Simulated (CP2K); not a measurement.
# CH3F3SSn (SMILES C[S][Sn]([F])([F])[F]): PM3

Aim: the energy difference between two shapes of CH3F3SSn at PM3, from 2 runs. 

Program for the calculation: CP2K 2026.2.

5 further runs of the same task are left out: 1 that didn't finish, 4 set aside as unsound or not needed.

**1. The structure to begin with**

The species is CH3F3SSn (9 atoms), meant as a singlet with charge 0. As SMILES, `C[S][Sn]([F])([F])[F]`. The shape comes from a force field and isn't a relaxed structure.

Bond lengths: C1–S2 1.800 Å, S2–Sn3 2.442 Å, Sn3–F4 1.852 Å, Sn3–F5 1.961 Å, Sn3–F6 1.950 Å, C1–H7 1.141 Å, C1–H8 1.120 Å, C1–H9 1.059 Å. Some angles: C1–S2–Sn3 95.1°, S2–Sn3–F4 109.3°, S2–Sn3–F5 108.2°, S2–Sn3–F6 108.9°, F4–Sn3–F5 108.9°, F4–Sn3–F6 112.2°, F5–Sn3–F6 109.2°, S2–C1–H7 108.2°, S2–C1–H8 107.2°, S2–C1–H9 113.7°.

**2. Energy and gradient at PM3**

The input, molecule.pdb:

```
HETATM    1 C    MOL A   1      -0.001  -1.416   0.855  1.00  0.00           C
HETATM    2 S    MOL A   1       1.370  -0.698  -0.064  1.00  0.00           S
HETATM    3 Sn   MOL A   1       0.118   1.251  -0.838  1.00  0.00          SN
HETATM    4 F    MOL A   1      -1.300   0.691  -1.889  1.00  0.00           F
HETATM    5 F    MOL A   1       1.318   2.356  -1.926  1.00  0.00           F
HETATM    6 F    MOL A   1      -0.472   2.280   0.710  1.00  0.00           F
HETATM    7 H    MOL A   1      -0.345  -0.655   1.633  1.00  0.00           H
HETATM    8 H    MOL A   1      -0.850  -1.546   0.136  1.00  0.00           H
HETATM    9 H    MOL A   1       0.250  -2.309   1.365  1.00  0.00           H
END
```

The input, run.inp:

```
&GLOBAL
 PROJECT run
 RUN_TYPE ENERGY_FORCE
 PRINT_LEVEL MEDIUM
&END GLOBAL
&FORCE_EVAL
 METHOD QS
 &DFT
  &QS
   METHOD PM3
   EPS_DEFAULT 1.0E-10
   &SE
    &COULOMB
     CUTOFF [angstrom] 50
     RC_RANGE [angstrom] 0
    &END COULOMB
    &EXCHANGE
     CUTOFF [angstrom] 50
     RC_RANGE [angstrom] 0
    &END EXCHANGE
   &END SE
  &END QS
  &POISSON
   PERIODIC NONE
   POISSON_SOLVER ANALYTIC
  &END POISSON
  &SCF
   SCF_GUESS ATOMIC
   EPS_SCF 1.0E-07
   MAX_SCF 80
   &DIAGONALIZATION
    ALGORITHM STANDARD
   &END DIAGONALIZATION
   &MIXING
    METHOD DIRECT_P_MIXING
    ALPHA 0.4
   &END MIXING
  &END SCF
  &PRINT
   &MOMENTS
    PERIODIC F
    REFERENCE COM
    MAX_MOMENT 1
   &END MOMENTS
   &MO ON
    ENERGIES T
    OCCUPATION_NUMBERS T
    NDIGITS 6
    &EACH
     QS_SCF 0
    &END EACH
    ADD_LAST NUMERIC
   &END MO
   &HIRSHFELD OFF
   &END HIRSHFELD
  &END PRINT
 &END DFT
 &SUBSYS
  &CELL
   ABC 12.7 14.7 13.6
   PERIODIC NONE
  &END CELL
  &TOPOLOGY
   COORD_FILE_NAME molecule.pdb
   COORD_FILE_FORMAT PDB
   CONN_FILE_FORMAT OFF
   &CENTER_COORDINATES
   &END CENTER_COORDINATES
  &END TOPOLOGY
 &END SUBSYS
 &PRINT
  &FORCES ON
  &END FORCES
 &END PRINT
&END FORCE_EVAL
```

Launch:

```
$ OMP_NUM_THREADS=1 cp2k.psmp run.inp > run.out
```

The program printed:

```text
CP2K| version string:                                       CP2K version 2026.2
[...]
 GLOBAL| Method name                                                        CP2K
[...]
 GLOBAL| Run type                                                   ENERGY_FORCE
[...]
                             - Atoms:                                          9
[...]
                             - Spherical basis functions:                     27
[...]
 Number of electrons:                                                         38
[...]
     1 P_Mix/Diag. 0.40E+00    0.0     0.61077944       -59.6185919748 -5.96E+01
[...]
    25 DIIS/Diag.  0.82E-07    0.0     0.00000009       -64.4799730600 -8.53E-14
  *** SCF run converged in    25 steps ***
  Core-core repulsion energy [eV]:                           2731.04852668372496
  Core Hamiltonian energy [eV]:                             -3004.14710679239488
  Two-electron integral energy [eV]:                        -2962.98143577584869
  Electronic energy [eV]:                                   -4485.63782468031877
  Total energy [eV]:                                        -1754.58929799659381
  Atomic reference energy [eV]:                              1747.99917379048679
  Heat of formation [kcal/mol]:                              -151.97188651379042
[...]
 SE_DIPOLE| Moment [Debye]          1.48127189       1.68746544      -1.20985798
 SE_DIPOLE| Derivative [a.u.]       0.00000000       0.00000000       0.00000000
 ENERGY| Total FORCE_EVAL ( QS ) energy [hartree]            -64.479973060019347
 FORCES| Atomic forces [hartree/bohr]
 FORCES|   Atom     x               y               z               |f|
 FORCES|      1 -2.48879048E-02  4.66854821E-02 -6.28350275E-03   5.32768660E-02
 FORCES|      2  1.02354186E-02 -1.12495998E-02  4.33024181E-03   1.58135475E-02
 FORCES|      3  5.92195246E-02  4.38917851E-02  2.67393240E-02   7.84119400E-02
 FORCES|      4 -3.91515185E-02 -5.93828667E-03 -2.59957175E-02   4.73696314E-02
 FORCES|      5 -2.65612701E-02 -1.43572840E-02  1.77360492E-02   3.50171403E-02
 FORCES|      6  3.19256267E-03 -1.04248446E-02 -2.60173389E-02   2.82094269E-02
 FORCES|      7  4.31376667E-03 -2.02413443E-02 -1.25185185E-02   2.41874741E-02
 FORCES|      8  7.57523547E-03 -7.23528427E-03  1.47208306E-02   1.80675506E-02
 FORCES|      9  6.06418536E-03 -2.11306236E-02  7.28863211E-03   2.31603488E-02
 FORCES| Sum     1.76941795E-15  6.73072709E-16  4.92661467E-16
 FORCES| Total atomic force                                       1.95616514E-15
[...]
```

Run time: 0.28 s. Hardware: 1 thread of Arm Neoverse V1, shared host.

**3. The distorted shape**

The input, molecule.pdb:

```
HETATM    1 C    MOL A   1       0.029  -1.459   0.886  1.00  0.00           C
HETATM    2 S    MOL A   1       1.392  -0.705  -0.090  1.00  0.00           S
HETATM    3 Sn   MOL A   1       0.086   1.328  -0.790  1.00  0.00          SN
HETATM    4 F    MOL A   1      -1.301   0.712  -1.907  1.00  0.00           F
HETATM    5 F    MOL A   1       1.256   2.410  -1.987  1.00  0.00           F
HETATM    6 F    MOL A   1      -0.474   2.286   0.747  1.00  0.00           F
HETATM    7 H    MOL A   1      -0.462  -0.660   1.586  1.00  0.00           H
HETATM    8 H    MOL A   1      -0.962  -1.462   0.029  1.00  0.00           H
HETATM    9 H    MOL A   1       0.314  -2.359   1.351  1.00  0.00           H
END
```

The input, run.inp:

```
&GLOBAL
  PROJECT run
  RUN_TYPE ENERGY_FORCE
  PRINT_LEVEL MEDIUM
&END
&FORCE_EVAL
  METHOD Quickstep
  &DFT
    CHARGE 0
    MULTIPLICITY 1
    &QS
      METHOD PM3
      EPS_DEFAULT 1.0E-10
      &SE
        &COULOMB
          CUTOFF [angstrom] 50
          RC_RANGE [angstrom] 0
        &END
        &EXCHANGE
          CUTOFF [angstrom] 50
          RC_RANGE [angstrom] 0
        &END
      &END
    &END
    &POISSON
      PERIODIC NONE
      POISSON_SOLVER ANALYTIC
    &END
    &SCF
      SCF_GUESS ATOMIC
      EPS_SCF 1.0E-07
      MAX_SCF 80
      &DIAGONALIZATION
        ALGORITHM STANDARD
      &END
      &MIXING
        METHOD DIRECT_P_MIXING
        ALPHA 0.4
      &END
    &END
    &PRINT
      &MOMENTS
        PERIODIC F
        REFERENCE COM
        MAX_MOMENT 1
      &END
      &MO ON
        ENERGIES T
        OCCUPATION_NUMBERS T
        NDIGITS 6
        &EACH
          QS_SCF 0
        &END
        ADD_LAST NUMERIC
      &END
      &HIRSHFELD OFF
      &END
    &END
  &END
  &SUBSYS
    &CELL
      ABC [angstrom] 12.7 14.8 13.6
      PERIODIC NONE
    &END
    &TOPOLOGY
      COORD_FILE_NAME molecule.pdb
      COORD_FILE_FORMAT PDB
      CONN_FILE_FORMAT OFF
      &CENTER_COORDINATES
      &END
    &END
  &END
  &PRINT
    &FORCES ON
    &END
  &END
&END
```

Launch:

```
$ OMP_NUM_THREADS=1 cp2k.psmp -i run.inp -o run.out
```

The program printed:

```text
CP2K| version string:                                       CP2K version 2026.2
[...]
 GLOBAL| Method name                                                        CP2K
[...]
 GLOBAL| Run type                                                   ENERGY_FORCE
[...]
                             - Atoms:                                          9
[...]
                             - Spherical basis functions:                     27
[...]
 Number of electrons:                                                         38
[...]
     1 P_Mix/Diag. 0.40E+00    0.0     0.99427914       -59.6998192176 -5.97E+01
[...]
    23 DIIS/Diag.  0.20E-07    0.0     0.00000003       -64.4530419734  0.00E+00
  *** SCF run converged in    23 steps ***
  Core-core repulsion energy [eV]:                           2703.84911554948394
  Core Hamiltonian energy [eV]:                             -3000.93665735484547
  Two-electron integral energy [eV]:                        -2913.53784811272999
  Electronic energy [eV]:                                   -4457.70558141121091
  Total energy [eV]:                                        -1753.85646586172697
  Atomic reference energy [eV]:                              1747.99917379048679
  Heat of formation [kcal/mol]:                              -135.07237467599620
[...]
 SE_DIPOLE| Moment [Debye]          1.67869138       1.20252082      -1.82723553
 SE_DIPOLE| Derivative [a.u.]       0.00000000       0.00000000       0.00000000
 ENERGY| Total FORCE_EVAL ( QS ) energy [hartree]            -64.453041973429549
 FORCES| Atomic forces [hartree/bohr]
 FORCES|   Atom     x               y               z               |f|
 FORCES|      1 -7.20003031E-02  7.39510640E-02 -5.52607517E-02   1.17074994E-01
 FORCES|      2 -8.92103347E-03 -5.25981965E-03  1.25483797E-02   1.62699839E-02
 FORCES|      3  6.20156848E-02  1.08908530E-02 -2.63333920E-02   6.82495668E-02
 FORCES|      4 -1.75655177E-02  2.26714294E-03 -8.16561593E-03   1.95029391E-02
 FORCES|      5 -3.33893443E-02 -2.09050447E-02  2.98171408E-02   4.94057800E-02
 FORCES|      6 -7.69539208E-03  8.46874797E-03  1.45304163E-03   1.15347337E-02
 FORCES|      7  2.27122185E-02 -3.28601847E-02 -1.30195201E-02   4.20136230E-02
 FORCES|      8  5.31410948E-02 -1.58199912E-02  4.97955561E-02   7.45241269E-02
 FORCES|      9  1.70259259E-03 -2.07327677E-02  9.16516147E-03   2.27320624E-02
 FORCES| Sum    -2.98372438E-16  1.87350135E-16  8.32667268E-17
 FORCES| Total atomic force                                       3.62021453E-16
[...]
```

Run time: 0.28 s. Hardware: 1 thread of Arm Neoverse V1, shared host.

**4. Results**

Level: PM3.

| quantity | value |
| --- | --- |
| first shape: total energy | -64.47997 Eh |
| first shape: dipole moment | 2.55 D |
| first shape: HOMO energy | -10.31 eV |
| first shape: heat of formation at this unrelaxed shape | -152.0 kcal/mol |
| first shape: largest force on an atom | 4.032 eV/Å |
| distorted shape: total energy | -64.45304 Eh |
| distorted shape: dipole moment | 2.76 D |
| distorted shape: HOMO energy | -10.14 eV |
| distorted shape: heat of formation at this unrelaxed shape | -135.1 kcal/mol |
| distorted shape: largest force on an atom | 6.020 eV/Å |
| energy change with the atoms displaced | 0.733 eV |

With the atoms displaced the energy rises by 0.73 eV (70.7 kJ/mol). The first shape isn't relaxed at this level, so the change isn't measured from a minimum. The largest force (first shape) is 4.03 eV/Å: the shape isn't a stationary point for this species at this level.
